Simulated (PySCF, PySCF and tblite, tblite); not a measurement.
# C6H9F2N: conformers and averaged spectra

Which conformers does C6H9F2N (`CC(C)CC(F)(F)C#N`) populate, and what do their averaged NMR parameters look like?

Programs: PySCF 2.14.0 with density-fitted response routines of our own, and tblite 0.8.0. All values are computed, except where a source is named. Atoms count from 0 throughout.

### 1 The starting structure

18 atoms, charge 0, multiplicity 1; geometry from: MMFF94s geometry.

Bonds of the start (Å): C0–C1 1.52, C0–H10 1.10, C0–H11 1.08, C0–H9 1.09, C1–C2 1.52, C1–C3 1.54, C1–H12 1.11, C2–H13 1.10, C2–H14 1.10, C2–H15 1.09, C3–C4 1.52, C3–H16 1.11, C3–H17 1.09, C4–C7 1.47, C4–F5 1.37, C4–F6 1.37, C7–N8 1.16.

### 2 GFN2-xTB relaxation, conformer 1

What the job is given:

```
{"job": {"xc": "GFN2-xTB", "basis": "xTB", "kind": "relax"}, "charge": 0, "multiplicity": 1}
C     -0.783300     1.433100    -0.260100
C     -0.577900     0.066800     0.364700
C     -1.901800    -0.681400     0.474500
C      0.439400    -0.796600    -0.410400
C      1.850700    -0.241900    -0.528200
F      1.828300     0.885800    -1.299300
F      2.601100    -1.139900    -1.237700
C      2.512400     0.033900     0.757800
N      3.005200     0.231500     1.787800
H     -1.075300     1.346100    -1.310000
H     -1.593900     1.977900     0.255000
H      0.105200     2.049700    -0.190600
H     -0.213000     0.213300     1.408000
H     -2.629100    -0.102300     1.056400
H     -2.345700    -0.842000    -0.518700
H     -1.787000    -1.648000     0.973000
H      0.505300    -1.787900     0.079000
H      0.050700    -0.991600    -1.412800
```

Run with:

```console
> OMP_NUM_THREADS=1 python ens_run.py task.json out
```

This one command runs the whole study; its stages follow in the order run.

The program printed:

```text
step      E/eV     max force
  0    -810.36034    2.320
  1    -810.26572    7.415
  2    -810.41504    0.570
  3    -810.42184    0.307
  4    -810.43013    0.339
  5    -810.43348    0.219
  6    -810.43526    0.097
  7    -810.43653    0.119
  8    -810.43761    0.123
  9    -810.43862    0.082
 10    -810.43961    0.080
 11    -810.44056    0.112
 12    -810.44141    0.109
 13    -810.44216    0.064
 14    -810.44287    0.067
 15    -810.44360    0.078
 16    -810.44444    0.106
 17    -810.44533    0.091
 18    -810.44620    0.075
 19    -810.44698    0.063
 20    -810.44775    0.074
 21    -810.44855    0.069
 22    -810.44931    0.064
 23    -810.44996    0.048
 24    -810.45053    0.065
 25    -810.45115    0.076
 26    -810.45190    0.069
 27    -810.45276    0.065
 28    -810.45363    0.086
 29    -810.45445    0.083
 30    -810.45517    0.065
 31    -810.45576    0.044
 32    -810.45620    0.049
 33    -810.45653    0.051
 34    -810.45678    0.037
 35    -810.45678    0.037
 36    -810.45688    0.032
 37    -810.45696    0.159
 38    -810.45706    0.100
 39    -810.45715    0.034
 40    -810.45724    0.023
 41    -810.45739    0.074
 42    -810.45751    0.076
 43    -810.45766    0.048
 44    -810.45780    0.025
 45    -810.45795    0.045
 46    -810.45807    0.041
 47    -810.45818    0.026
 48    -810.45827    0.022
 49    -810.45835    0.029
 50    -810.45840    0.024
 51    -810.45844    0.014
 52    -810.45848    0.017
 53    -810.45853    0.029
 54    -810.45858    0.027
 55    -810.45863    0.016
 56    -810.45868    0.017
 57    -810.45876    0.033
 58    -810.45884    0.039
 59    -810.45893    0.030
 60    -810.45901    0.023
 61    -810.45907    0.026
 62    -810.45911    0.028
 63    -810.45915    0.021
 64    -810.45920    0.020
 65    -810.45924    0.022
 66    -810.45930    0.033
 67    -810.45935    0.030
 68    -810.45939    0.017
 69    -810.45944    0.025
 70    -810.45949    0.031
 71    -810.45952    0.021
 72    -810.45953    0.007
 73    -810.45954    0.007
 74    -810.45954    0.014
 75    -810.45955    0.014
 76    -810.45956    0.010
 77    -810.45957    0.007
 78    -810.45958    0.011
 79    -810.45959    0.016
 80    -810.45960    0.013
 81    -810.45961    0.007
 82    -810.45962    0.010
 83    -810.45964    0.019
 84    -810.45966    0.022
 85    -810.45967    0.013
 86    -810.45968    0.006
 87    -810.45969    0.011
 88    -810.45970    0.013
 89    -810.45971    0.009
 90    -810.45972    0.007
 91    -810.45973    0.011
 92    -810.45974    0.016
 93    -810.45974    0.014
 94    -810.45975    0.006
 95    -810.45976    0.005
 96    -810.45976    0.010
 97    -810.45976    0.011
 98    -810.45977    0.007
 99    -810.45977    0.004
100    -810.45977    0.009
101    -810.45978    0.011
102    -810.45978    0.020
103    -810.45978    0.020
104    -810.45979    0.007
105    -810.45979    0.006
106    -810.45980    0.010
107    -810.45982    0.011
108    -810.45984    0.010
109    -810.45986    0.008
110    -810.45987    0.009
111    -810.45988    0.009
112    -810.45989    0.009
113    -810.45990    0.008
114    -810.45991    0.009
115    -810.45993    0.010
116    -810.45994    0.009
117    -810.45996    0.011
118    -810.45999    0.012
119    -810.46002    0.013
120    -810.46003    0.013
121    -810.46005    0.011
122    -810.46007    0.009
123    -810.46009    0.011
124    -810.46012    0.013
125    -810.46013    0.010
126    -810.46015    0.010
127    -810.46016    0.010
128    -810.46018    0.014
129    -810.46020    0.012
130    -810.46023    0.011
131    -810.46025    0.012
132    -810.46027    0.012
133    -810.46029    0.013
134    -810.46030    0.012
135    -810.46032    0.010
136    -810.46034    0.017
137    -810.46036    0.013
138    -810.46037    0.009
139    -810.46038    0.005
140    -810.46038    0.004
141    -810.46038    0.005
142    -810.46038    0.002
```

Gain 0.100 eV; displacement 0.16 Å root mean square.

**GFN2-xTB relaxation, conformer 2**

What the job is given:

```
{"job": {"xc": "GFN2-xTB", "basis": "xTB", "kind": "relax"}, "charge": 0, "multiplicity": 1}
C     -1.590200    -1.395900     0.086500
C     -0.659700    -0.216300    -0.212700
C     -1.129400     1.013100     0.554100
C      0.791400    -0.625000     0.130600
C      1.883600     0.357900    -0.241000
F      1.682200     0.782000    -1.528800
F      3.074200    -0.309600    -0.261900
C      2.020300     1.514100     0.663000
N      2.108100     2.404900     1.393500
H     -1.307700    -2.283200    -0.475700
H     -1.597300    -1.653900     1.150000
H     -2.630900    -1.148900    -0.195600
H     -0.718400    -0.008000    -1.268100
H     -0.978600     0.912600     1.627000
H     -0.625600     1.926000     0.209300
H     -2.210700     1.184600     0.392500
H      0.874600    -0.873900     1.209800
H      1.005400    -1.574100    -0.394400
```

The program printed:

```text
step      E/eV     max force
  0    -810.36513    1.901
  1    -810.32359    5.843
  2    -810.41951    0.559
  3    -810.42643    0.299
  4    -810.43175    0.278
  5    -810.43684    0.236
  6    -810.43844    0.112
  7    -810.43985    0.104
  8    -810.44082    0.131
  9    -810.44176    0.102
 10    -810.44263    0.072
 11    -810.44355    0.102
 12    -810.44442    0.118
 13    -810.44522    0.085
 14    -810.44594    0.074
 15    -810.44663    0.067
 16    -810.44730    0.087
 17    -810.44790    0.071
 18    -810.44832    0.050
 19    -810.44858    0.035
 20    -810.44858    0.035
 21    -810.44867    0.052
 22    -810.44885    0.104
 23    -810.44900    0.033
 24    -810.44908    0.040
 25    -810.44927    0.056
 26    -810.44937    0.034
 27    -810.44947    0.028
 28    -810.44957    0.040
 29    -810.44967    0.044
 30    -810.44975    0.024
 31    -810.44981    0.016
 32    -810.44985    0.031
 33    -810.44990    0.038
 34    -810.44995    0.028
 35    -810.45000    0.014
 36    -810.45004    0.022
 37    -810.45009    0.034
 38    -810.45013    0.031
 39    -810.45018    0.016
 40    -810.45022    0.011
 41    -810.45024    0.015
 42    -810.45025    0.014
 43    -810.45027    0.009
 44    -810.45028    0.013
 45    -810.45029    0.011
 46    -810.45030    0.007
 47    -810.45031    0.008
 48    -810.45032    0.008
 49    -810.45033    0.009
 50    -810.45034    0.006
 51    -810.45035    0.008
 52    -810.45036    0.009
 53    -810.45037    0.009
 54    -810.45038    0.008
 55    -810.45039    0.008
 56    -810.45040    0.008
 57    -810.45040    0.010
 58    -810.45041    0.008
 59    -810.45042    0.005
 60    -810.45042    0.008
 61    -810.45043    0.008
 62    -810.45044    0.008
 63    -810.45044    0.009
 64    -810.45045    0.009
 65    -810.45046    0.014
 66    -810.45048    0.014
 67    -810.45048    0.007
 68    -810.45049    0.004
 69    -810.45049    0.004
 70    -810.45049    0.006
 71    -810.45050    0.004
 72    -810.45050    0.003
```

Gain 0.085 eV; displacement 0.06 Å root mean square.

### 3 GFN2-xTB relaxation, conformer 3

What the job is given:

```
{"job": {"xc": "GFN2-xTB", "basis": "xTB", "kind": "relax"}, "charge": 0, "multiplicity": 1}
C     -1.769300    -0.357800     1.091300
C     -0.662600    -0.491300     0.047200
C     -1.162100    -0.062700    -1.311600
C      0.578100     0.308600     0.512700
C      1.809300     0.130800    -0.357700
F      1.578500     0.673100    -1.593000
F      2.052900    -1.188400    -0.565000
C      3.008200     0.769400     0.230400
N      3.932300     1.269100     0.716700
H     -1.450600    -0.705800     2.080000
H     -2.100400     0.686300     1.190700
H     -2.654700    -0.954100     0.807200
H     -0.395500    -1.557200     0.009700
H     -0.454300    -0.312700    -2.107800
H     -2.114100    -0.558300    -1.556800
H     -1.355700     1.021500    -1.334300
H      0.321900     1.369600     0.590000
H      0.829400    -0.033800     1.538500
```

The program printed:

```text
step      E/eV     max force
  0    -810.34294    2.203
  1    -810.27329    6.719
  2    -810.39813    0.535
  3    -810.40401    0.285
  4    -810.41031    0.316
  5    -810.41360    0.252
  6    -810.41525    0.130
  7    -810.41633    0.096
  8    -810.41707    0.093
  9    -810.41761    0.071
 10    -810.41812    0.078
 11    -810.41874    0.105
 12    -810.41952    0.122
 13    -810.42042    0.089
 14    -810.42128    0.070
 15    -810.42205    0.078
 16    -810.42267    0.073
 17    -810.42310    0.052
 18    -810.42343    0.038
 19    -810.42343    0.038
 20    -810.42358    0.035
 21    -810.42381    0.230
 22    -810.42393    0.182
 23    -810.42416    0.054
 24    -810.42431    0.034
 25    -810.42463    0.099
 26    -810.42482    0.087
 27    -810.42497    0.039
 28    -810.42511    0.048
 29    -810.42526    0.075
 30    -810.42542    0.067
 31    -810.42558    0.040
 32    -810.42578    0.053
 33    -810.42600    0.085
 34    -810.42620    0.085
 35    -810.42639    0.055
 36    -810.42658    0.030
 37    -810.42681    0.069
 38    -810.42704    0.079
 39    -810.42722    0.051
 40    -810.42734    0.023
 41    -810.42743    0.032
 42    -810.42754    0.056
 43    -810.42768    0.058
 44    -810.42782    0.036
 45    -810.42794    0.025
 46    -810.42802    0.023
 47    -810.42808    0.029
 48    -810.42814    0.025
 49    -810.42820    0.019
 50    -810.42827    0.029
 51    -810.42833    0.026
 52    -810.42840    0.022
 53    -810.42847    0.020
 54    -810.42854    0.026
 55    -810.42858    0.023
 56    -810.42863    0.016
 57    -810.42868    0.020
 58    -810.42876    0.026
 59    -810.42884    0.030
 60    -810.42890    0.020
 61    -810.42894    0.014
 62    -810.42897    0.017
 63    -810.42901    0.020
 64    -810.42904    0.017
 65    -810.42907    0.012
 66    -810.42910    0.017
 67    -810.42914    0.029
 68    -810.42917    0.026
 69    -810.42920    0.014
 70    -810.42921    0.009
 71    -810.42922    0.018
 72    -810.42924    0.025
 73    -810.42926    0.020
 74    -810.42927    0.009
 75    -810.42927    0.005
 76    -810.42927    0.006
 77    -810.42927    0.004
 78    -810.42927    0.003
```

Relaxing gained 0.086 eV and moved the atoms by 0.10 Å on average (rms).

GFN2-xTB relaxation, conformer 4:

What the job is given:

```
{"job": {"xc": "GFN2-xTB", "basis": "xTB", "kind": "relax"}, "charge": 0, "multiplicity": 1}
C     -0.936700    -0.224700     1.410900
C     -0.912800    -0.300200    -0.122800
C     -1.268000     1.040200    -0.725800
C      0.408200    -0.878200    -0.679100
C      1.686500    -0.060100    -0.556900
F      1.514800     1.146300    -1.172300
F      2.652100    -0.696900    -1.294800
C      2.195900     0.129500     0.808600
N      2.582900     0.251300     1.894700
H     -0.327400     0.590900     1.798500
H     -1.971400    -0.033800     1.753700
H     -0.617000    -1.163900     1.868200
H     -1.700000    -1.012700    -0.395100
H     -0.609600     1.842600    -0.388000
H     -1.233700     1.009800    -1.820200
H     -2.301700     1.325400    -0.438400
H      0.583400    -1.867800    -0.214100
H      0.245600    -1.091400    -1.738800
```

The program printed:

```text
step      E/eV     max force
  0    -810.29219    2.362
  1    -810.19131    7.709
  2    -810.35365    0.539
  3    -810.36042    0.290
  4    -810.36942    0.338
  5    -810.37244    0.212
  6    -810.37469    0.099
  7    -810.37584    0.122
  8    -810.37690    0.110
  9    -810.37789    0.086
 10    -810.37895    0.086
 11    -810.37991    0.107
 12    -810.38076    0.089
 13    -810.38149    0.066
 14    -810.38215    0.067
 15    -810.38282    0.081
 16    -810.38355    0.097
 17    -810.38430    0.079
 18    -810.38493    0.052
 19    -810.38543    0.060
 20    -810.38591    0.064
 21    -810.38647    0.059
 22    -810.38705    0.057
 23    -810.38748    0.042
 24    -810.38775    0.047
 25    -810.38797    0.045
 26    -810.38818    0.032
 27    -810.38818    0.032
 28    -810.38827    0.027
 29    -810.38833    0.127
 30    -810.38838    0.086
 31    -810.38844    0.026
 32    -810.38849    0.018
 33    -810.38857    0.047
 34    -810.38862    0.040
 35    -810.38866    0.023
 36    -810.38870    0.022
 37    -810.38875    0.033
 38    -810.38879    0.030
 39    -810.38883    0.018
 40    -810.38887    0.018
 41    -810.38891    0.026
 42    -810.38894    0.023
 43    -810.38897    0.014
 44    -810.38901    0.019
 45    -810.38904    0.025
 46    -810.38906    0.018
 47    -810.38908    0.010
 48    -810.38909    0.015
 49    -810.38912    0.028
 50    -810.38914    0.031
 51    -810.38917    0.023
 52    -810.38919    0.013
 53    -810.38921    0.023
 54    -810.38923    0.024
 55    -810.38925    0.013
 56    -810.38926    0.007
 57    -810.38927    0.013
 58    -810.38928    0.018
 59    -810.38929    0.016
 60    -810.38931    0.010
 61    -810.38932    0.010
 62    -810.38934    0.015
 63    -810.38935    0.014
 64    -810.38936    0.007
 65    -810.38937    0.009
 66    -810.38937    0.014
 67    -810.38938    0.013
 68    -810.38939    0.007
 69    -810.38939    0.005
 70    -810.38940    0.007
 71    -810.38940    0.008
 72    -810.38940    0.007
 73    -810.38941    0.005
 74    -810.38941    0.009
 75    -810.38942    0.013
 76    -810.38943    0.012
 77    -810.38943    0.007
 78    -810.38944    0.005
 79    -810.38944    0.009
 80    -810.38945    0.007
 81    -810.38945    0.004
```

The energy fell by 0.097 eV, and the atoms moved 0.07 Å (root mean square).

### 4 GFN2-xTB relaxation, conformer 5

What the job is given:

```
{"job": {"xc": "GFN2-xTB", "basis": "xTB", "kind": "relax"}, "charge": 0, "multiplicity": 1}
C     -1.363500    -1.196800    -0.218400
C     -0.734800     0.123400    -0.685400
C     -1.368500     1.318400     0.041900
C      0.802600     0.116200    -0.577200
C      1.413000    -0.167400     0.798200
F      1.131800    -1.429400     1.237900
F      0.948000     0.668600     1.770600
C      2.875300    -0.017600     0.698800
N      4.005000     0.104500     0.582700
H     -0.872200    -2.055700    -0.686300
H     -1.296700    -1.306800     0.867600
H     -2.415700    -1.215200    -0.491800
H     -0.934400     0.237600    -1.763700
H     -0.896900     2.258400    -0.262300
H     -2.425700     1.373700    -0.206400
H     -1.282300     1.220700     1.127000
H      1.205500    -0.649100    -1.246900
H      1.186300     1.088200    -0.899600
```

The program printed:

```text
step      E/eV     max force
  0    -810.35247    0.234
  1    -810.35521    0.590
  2    -810.35631    0.448
  3    -810.35865    0.056
  4    -810.35899    0.043
  5    -810.35928    0.040
  6    -810.35946    0.034
  7    -810.35963    0.030
  8    -810.35971    0.021
  9    -810.35975    0.017
 10    -810.35977    0.015
 11    -810.35980    0.016
 12    -810.35983    0.011
 13    -810.35985    0.012
 14    -810.35988    0.012
 15    -810.35991    0.018
 16    -810.35995    0.017
 17    -810.35997    0.011
 18    -810.35999    0.009
 19    -810.36000    0.006
 20    -810.36001    0.007
 21    -810.36001    0.006
 22    -810.36002    0.008
 23    -810.36003    0.011
 24    -810.36005    0.012
 25    -810.36008    0.014
 26    -810.36011    0.015
 27    -810.36015    0.017
 28    -810.36020    0.018
 29    -810.36026    0.023
 30    -810.36034    0.023
 31    -810.36043    0.024
 32    -810.36052    0.029
 33    -810.36061    0.021
 34    -810.36067    0.019
 35    -810.36073    0.021
 36    -810.36080    0.022
 37    -810.36090    0.030
 38    -810.36102    0.033
 39    -810.36115    0.029
 40    -810.36126    0.022
 41    -810.36136    0.027
 42    -810.36146    0.025
 43    -810.36158    0.025
 44    -810.36169    0.049
 45    -810.36152    0.114
 46    -810.36194    0.050
 47    -810.36209    0.055
 48    -810.36284    0.037
 49    -810.36302    0.039
 50    -810.36345    0.078
 51    -810.36371    0.076
 52    -810.36391    0.038
 53    -810.36398    0.024
 54    -810.36404    0.023
 55    -810.36412    0.025
 56    -810.36422    0.027
 57    -810.36432    0.031
 58    -810.36443    0.034
 59    -810.36456    0.034
 60    -810.36472    0.031
 61    -810.36489    0.025
 62    -810.36501    0.023
 63    -810.36508    0.020
 64    -810.36512    0.033
 65    -810.36516    0.040
 66    -810.36521    0.017
 67    -810.36528    0.021
 68    -810.36531    0.019
 69    -810.36535    0.021
 70    -810.36538    0.011
 71    -810.36541    0.014
 72    -810.36543    0.009
 73    -810.36545    0.010
 74    -810.36547    0.012
 75    -810.36550    0.013
 76    -810.36552    0.010
 77    -810.36553    0.007
 78    -810.36554    0.005
 79    -810.36554    0.004
 80    -810.36555    0.005
 81    -810.36555    0.007
 82    -810.36556    0.008
 83    -810.36557    0.006
 84    -810.36557    0.005
 85    -810.36558    0.005
 86    -810.36558    0.004
 87    -810.36559    0.004
```

The energy fell by 0.013 eV, and the atoms moved 0.18 Å (root mean square).

### 5 Shieldings, conformer 1: PBE0/pcSseg-1

What the job is given:

```
{"job": {"xc": "PBE0", "basis": "pcSseg-1", "kind": "nmr", "pop": true}, "charge": 0, "multiplicity": 1}
C     -0.730634     1.428198    -0.185629
C     -0.552939     0.024703     0.388538
C     -1.900105    -0.690541     0.473849
C      0.401650    -0.820371    -0.465318
C      1.824985    -0.272688    -0.562801
F      1.912418     0.741055    -1.469617
F      2.655970    -1.246113    -1.045536
C      2.339695     0.186884     0.732541
N      2.733522     0.532275     1.745550
H     -1.081765     1.378475    -1.214077
H     -1.462190     1.978672     0.400409
H      0.201787     1.986844    -0.166756
H     -0.138315     0.107968     1.399915
H     -2.585787    -0.125588     1.099433
H     -2.341619    -0.789981    -0.515305
H     -1.785632    -1.683201     0.902982
H      0.481155    -1.825680    -0.044140
H      0.019044    -0.904593    -1.485695
```

The program printed:

```text
coarse grid: 15336 points
cycle   1  E = -487.6690237117  dE =  1.131e+00  |g| = 8.812e-01  |ddm| = 3.685e+00
cycle   2  E = -487.3546439509  dE =  3.144e-01  |g| = 1.579e+00  |ddm| = 1.509e+00
cycle   3  E = -487.8048082659  dE = -4.502e-01  |g| = 2.855e-01  |ddm| = 1.060e+00
cycle   4  E = -487.8210982107  dE = -1.629e-02  |g| = 7.544e-02  |ddm| = 2.105e-01
cycle   5  E = -487.8221425010  dE = -1.044e-03  |g| = 2.417e-02  |ddm| = 6.100e-02
cycle   6  E = -487.8222559835  dE = -1.135e-04  |g| = 3.432e-03  |ddm| = 1.891e-02
cycle   7  E = -487.8222583782  dE = -2.395e-06  |g| = 8.987e-04  |ddm| = 3.951e-03
final grid: 149800 points
cycle   8  E = -487.8897490062  dE = -6.792e-05  |g| = 9.852e-03  |ddm| = 3.837e-02
cycle   9  E = -487.8897371291  dE =  1.188e-05  |g| = 1.269e-02  |ddm| = 1.810e-02
cycle  10  E = -487.8897721023  dE = -3.497e-05  |g| = 1.154e-03  |ddm| = 9.892e-03
cycle  11  E = -487.8897723024  dE = -2.001e-07  |g| = 3.315e-04  |ddm| = 9.701e-04
cycle  12  E = -487.8897723169  dE = -1.443e-08  |g| = 1.681e-04  |ddm| = 3.013e-04
cycle  13  E = -487.8897723216  dE = -4.751e-09  |g| = 7.451e-05  |ddm| = 1.412e-04
cycle  14  E = -487.8897723228  dE = -1.147e-09  |g| = 1.350e-05  |ddm| = 5.244e-05
cycle  15  E = -487.8897723228  dE = -3.763e-11  |g| = 2.788e-06  |ddm| = 1.048e-05
converged SCF energy = -487.8897723228

GIAO shielding tensors (ppm)
atom      isotropic    diamagn.    paramagn.     s11        s22        s33       span
  0 C      163.932     249.081     -85.149    152.353    155.905    183.538     31.185
  1 C      157.811     248.672     -90.861    152.648    158.553    162.232      9.585
  2 C      161.521     247.094     -85.573    142.961    153.445    188.157     45.196
  3 C      135.389     251.687    -116.299    114.385    132.634    159.147     44.762
  4 C       67.650     243.506    -175.857     43.046     77.045     82.857     39.811
  5 F      273.544     473.506    -199.962    170.249    310.435    339.949    169.700
  6 F      269.012     468.233    -199.220    145.702    329.282    332.053    186.351
  7 C       69.533     263.635    -194.101    -44.136    -42.303    295.040    339.176
  8 N      -47.192     337.784    -384.976   -207.459   -205.241    271.123    478.582
  9 H       31.124      31.585      -0.461     28.047     28.789     36.534      8.487
 10 H       30.617      31.135      -0.518     26.204     28.089     37.558     11.355
 11 H       30.145      31.990      -1.845     25.005     30.049     35.381     10.376
 12 H       29.595      34.673      -5.079     25.675     28.676     34.433      8.758
 13 H       30.457      30.058       0.399     26.090     27.862     37.419     11.330
 14 H       30.894      30.540       0.354     27.302     28.908     36.471      9.169
 15 H       30.563      30.328       0.234     25.903     28.278     37.508     11.605
 16 H       29.593      32.284      -2.691     24.793     30.091     33.895      9.102
 17 H       29.795      32.013      -2.218     26.416     30.088     32.881      6.465
```

Wall time 35 s (1 thread of Arm Neoverse V2, shared host); peak memory 0.93 GiB.

This run: HOMO -9.78 eV, LUMO -0.42 eV; dipole 3.35 D.

(Part 1 of 4 ends here.)
